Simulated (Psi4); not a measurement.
# GeH2 (SMILES [GeH2]): BP86/def2-SVP (density fitting with cc-pvtz-jkfit, sweep point 4)

What is the vertical ionisation energy of GeH2 at BP86/def2-SVP (density fitting with cc-pvtz-jkfit, sweep point 4)? Input form: a Python script.

The results are computed with Psi4 1.11.

2 further runs of the same task are left out: 2 for a known fault of the program. Runs told in other sessions of the task aren't counted.

## (1) The structure to begin with

GeH2: 3 atoms, total charge 0, spin state singlet. SMILES: `[GeH2]`. Geometry: relaxed at PBE0-D4/def2-TZVP.

Bond lengths: Ge1–H2 1.595 Å, Ge1–H3 1.594 Å. Angles: H2–Ge1–H3 90.6°.

## (2) A single-point energy at BP86/def2-SVP (density fitting with cc-pvtz-jkfit, sweep point 4)

File job.py:

```python
import psi4

psi4.set_memory('1600 MB')
psi4.set_num_threads(1)
psi4.set_output_file('psi4.out', False)

molecule = psi4.geometry("""
Ge    -1.07733286     0.76552805    -0.49832078
H      1.47965556     1.40520035     0.96187060
H     -0.40232269    -2.17072840    -0.46354982
units au
symmetry c1
""")

psi4.set_options({
    'basis': 'def2-SVP',
    'puream': True,
    'scf_type': 'df',
    'dft_radial_points': 99,
    'dft_spherical_points': 590,
    'df_basis_scf': 'cc-pvtz-jkfit',
})

result = psi4.energy('bp86')
print('E =', round(result, 9))
```

The run is started by

```bash
python job.py
```

psi4.out:

```text
[...]
  Running in c1 symmetry.
[...]
  Nuclear repulsion =   21.473702033599352
[...]
  Multiplicity = 1
[...]
  Nalpha       = 17
  Nbeta        = 17
[...]
    Number of basis functions: 42
[...]
   @DF-RKS iter   1: -2076.80312650321639   -1.93348e+00   5.68346e-02 ADIIS/DIIS
[...]
   @DF-RKS iter   8: -2078.14920969054992   -1.87210e-08   6.53973e-07 DIIS
[...]
    Orbital Energies [Eh]
    ---------------------
    Doubly Occupied:
       1A   -397.152532     2A    -49.182496     3A    -43.811425
       4A    -43.807440     5A    -43.806568     6A     -5.981508
       7A     -4.209196     8A     -4.195760     9A     -4.192741
      10A     -1.112081    11A     -1.108766    12A     -1.106381
      13A     -1.098265    14A     -1.096060    15A     -0.475355
      16A     -0.280589    17A     -0.218992
[...]
  @DF-RKS Final Energy: -2078.14920969054992
   => Energetics <=
    Nuclear Repulsion Energy =             21.4737020335993520
    One-Electron Energy =               -2937.5071946216648939
    Two-Electron Energy =                 917.8470415915243166
    DFT Exchange-Correlation Energy =     -79.9627586940086132
    Empirical Dispersion Energy =           0.0000000000000000
    VV10 Nonlocal Energy =                  0.0000000000000000
    Total Energy =                      -2078.1492096905499238
[...]
 Multipole Moments:
 ------------------------------------------------------------------------------------
     Multipole            Electronic (a.u.)      Nuclear  (a.u.)        Total (a.u.)
 ------------------------------------------------------------------------------------
 L = 1.  Multiply by 2.5417464519 to convert [e a0] to [Debye]
 Dipole X            :         -1.9640606            1.9501117           -0.0139489
 Dipole Y            :          1.2754221           -1.2664574            0.0089648
 Dipole Z            :         -0.0000000           -0.0000000           -0.0000000
 Magnitude           :                                                    0.0165812
[...]
```

The script printed:

```text
E = -2078.149209691
```

Run time: 4.5 s. Hardware: 1 thread of Intel Xeon Platinum 8259CL at 2.50GHz (Skylake/Cascade Lake), shared host; peak memory 0.4 GiB.

## (3) The doublet cation, same level

File geh2.py:

```python
import psi4

psi4.set_memory('1600 MB')
psi4.set_num_threads(1)
psi4.core.set_output_file('run.log', False)

m = psi4.geometry("""
1 2
Ge    -1.07733286     0.76552805    -0.49832078
H      1.47965556     1.40520035     0.96187060
H     -0.40232269    -2.17072840    -0.46354982
units bohr
symmetry c1
""")

psi4.set_options({
    'reference': 'uks',
    'puream': True,
    'scf_type': 'df',
    'dft_radial_points': 99,
    'dft_spherical_points': 590,
    'df_basis_scf': 'cc-pvtz-jkfit',
    'maxiter': 100,
})

E = psi4.energy("bp86/def2-SVP")
print('E =', round(E, 9))
for k, v in sorted(psi4.core.scalar_variables().items()):
    print(f'{k:45s} {v:18.10f}')
```

The run is started by

```bash
python geh2.py
```

run.log:

```text
[...]
  Running in c1 symmetry.
[...]
  Nuclear repulsion =   21.473702033599352
[...]
  Multiplicity = 2
[...]
  Nalpha       = 17
  Nbeta        = 16
[...]
    Number of basis functions: 42
[...]
   @DF-UKS iter   1: -2076.63463909604752   -1.76500e+00   5.53640e-02 DIIS/ADIIS
[...]
   @DF-UKS iter   8: -2077.79818814080363   -4.00196e-08   5.72547e-07 DIIS
[...]
   @S^2 Observed:                7.519066204E-01
[...]
    Orbital Energies [Eh]
    ---------------------
    Alpha Occupied:
       1A   -397.485276     2A    -49.512901     3A    -44.141975
       4A    -44.138800     5A    -44.137003     6A     -6.313069
       7A     -4.540127     8A     -4.528937     9A     -4.523717
      10A     -1.443148    11A     -1.440911    12A     -1.436403
      13A     -1.430765    14A     -1.428171    15A     -0.779599
      16A     -0.568702    17A     -0.533309
    Alpha Virtual:
      18A     -0.423934    19A     -0.260910    20A     -0.212197
      21A     -0.082752    22A      0.029032    23A      0.033299
      24A      0.038459    25A      0.042688    26A      0.057271
[...]
  @DF-UKS Final Energy: -2077.79818814080363
   => Energetics <=
    Nuclear Repulsion Energy =             21.4737020335993520
    One-Electron Energy =               -2926.5031977248909243
    Two-Electron Energy =                 906.9211488808791728
    DFT Exchange-Correlation Energy =     -79.6898413303912463
    Empirical Dispersion Energy =           0.0000000000000000
    VV10 Nonlocal Energy =                  0.0000000000000000
    Total Energy =                      -2077.7981881408036315
  UHF NO Occupations:
  HONO-2 :   15  A 1.9996579
  HONO-1 :   16  A 1.9994389
[...]
 Multipole Moments:
 ------------------------------------------------------------------------------------
     Multipole            Electronic (a.u.)      Nuclear  (a.u.)        Total (a.u.)
 ------------------------------------------------------------------------------------
 L = 1.  Multiply by 2.5417464519 to convert [e a0] to [Debye]
 Dipole X            :         -1.8613218            1.9501117            0.0887899
 Dipole Y            :          1.2087245           -1.2664574           -0.0577329
 Dipole Z            :          0.0000000           -0.0000000            0.0000000
 Magnitude           :                                                    0.1059091
[...]
```

Standard output:

```text
E = -2077.798188141
CURRENT ENERGY                                  -2077.7981881408
CURRENT REFERENCE ENERGY                        -2077.7981881408
DD SOLVATION ENERGY                                 0.0000000000
DFT FUNCTIONAL TOTAL ENERGY                     -2077.7981881408
DFT TOTAL ENERGY                                -2077.7981881408
DFT VV10 ENERGY                                     0.0000000000
DFT XC ENERGY                                     -79.6898413304
GRID ELECTRONS ALPHA                               17.0000000376
GRID ELECTRONS BETA                                16.0000000186
GRID ELECTRONS TOTAL                               33.0000000562
NUCLEAR REPULSION ENERGY                           21.4737020336
ONE-ELECTRON ENERGY                             -2926.5031977249
PCM POLARIZATION ENERGY                             0.0000000000
PE ENERGY                                           0.0000000000
SCF ITERATION ENERGY                            -2077.7981881408
SCF ITERATIONS                                      8.0000000000
SCF TOTAL ENERGY                                -2077.7981881408
TWO-ELECTRON ENERGY                               906.9211488809
XC GRID RADIAL POINTS                              99.0000000000
XC GRID SPHERICAL POINTS                          590.0000000000
XC GRID TOTAL POINTS                           166561.0000000000
```

Run time: 5.7 s. Hardware: 1 thread of Intel Xeon Platinum 8259CL at 2.50GHz (Skylake/Cascade Lake), shared host; peak memory 0.4 GiB.

## (4) What came out

At BP86/def2-SVP (density fitting with cc-pvtz-jkfit, sweep point 4):

| quantity | value |
| --- | --- |
| singlet GeH2: total energy | -2078.14921 Eh |
| singlet GeH2: dipole moment | 0.04 D |
| singlet GeH2: HOMO energy | -5.96 eV |
| singlet GeH2: LUMO energy | -4.02 eV |
| singlet GeH2: HOMO–LUMO gap | 1.94 eV |
| doublet cation: total energy | -2077.79819 Eh |
| doublet cation: HOMO energy (highest over α and β) | -14.51 eV |
| doublet cation: LUMO energy (lowest over α and β) | -13.12 eV |
| doublet cation: ⟨S²⟩ | 0.752 |
| vertical ionisation energy (to the doublet cation) | 9.552 eV |

**Reading.** The vertical ionisation energy comes to 9.55 eV (922 kJ/mol). −ε(HOMO) before ionisation, 5.96 eV, is 3.59 eV below this ionisation energy.
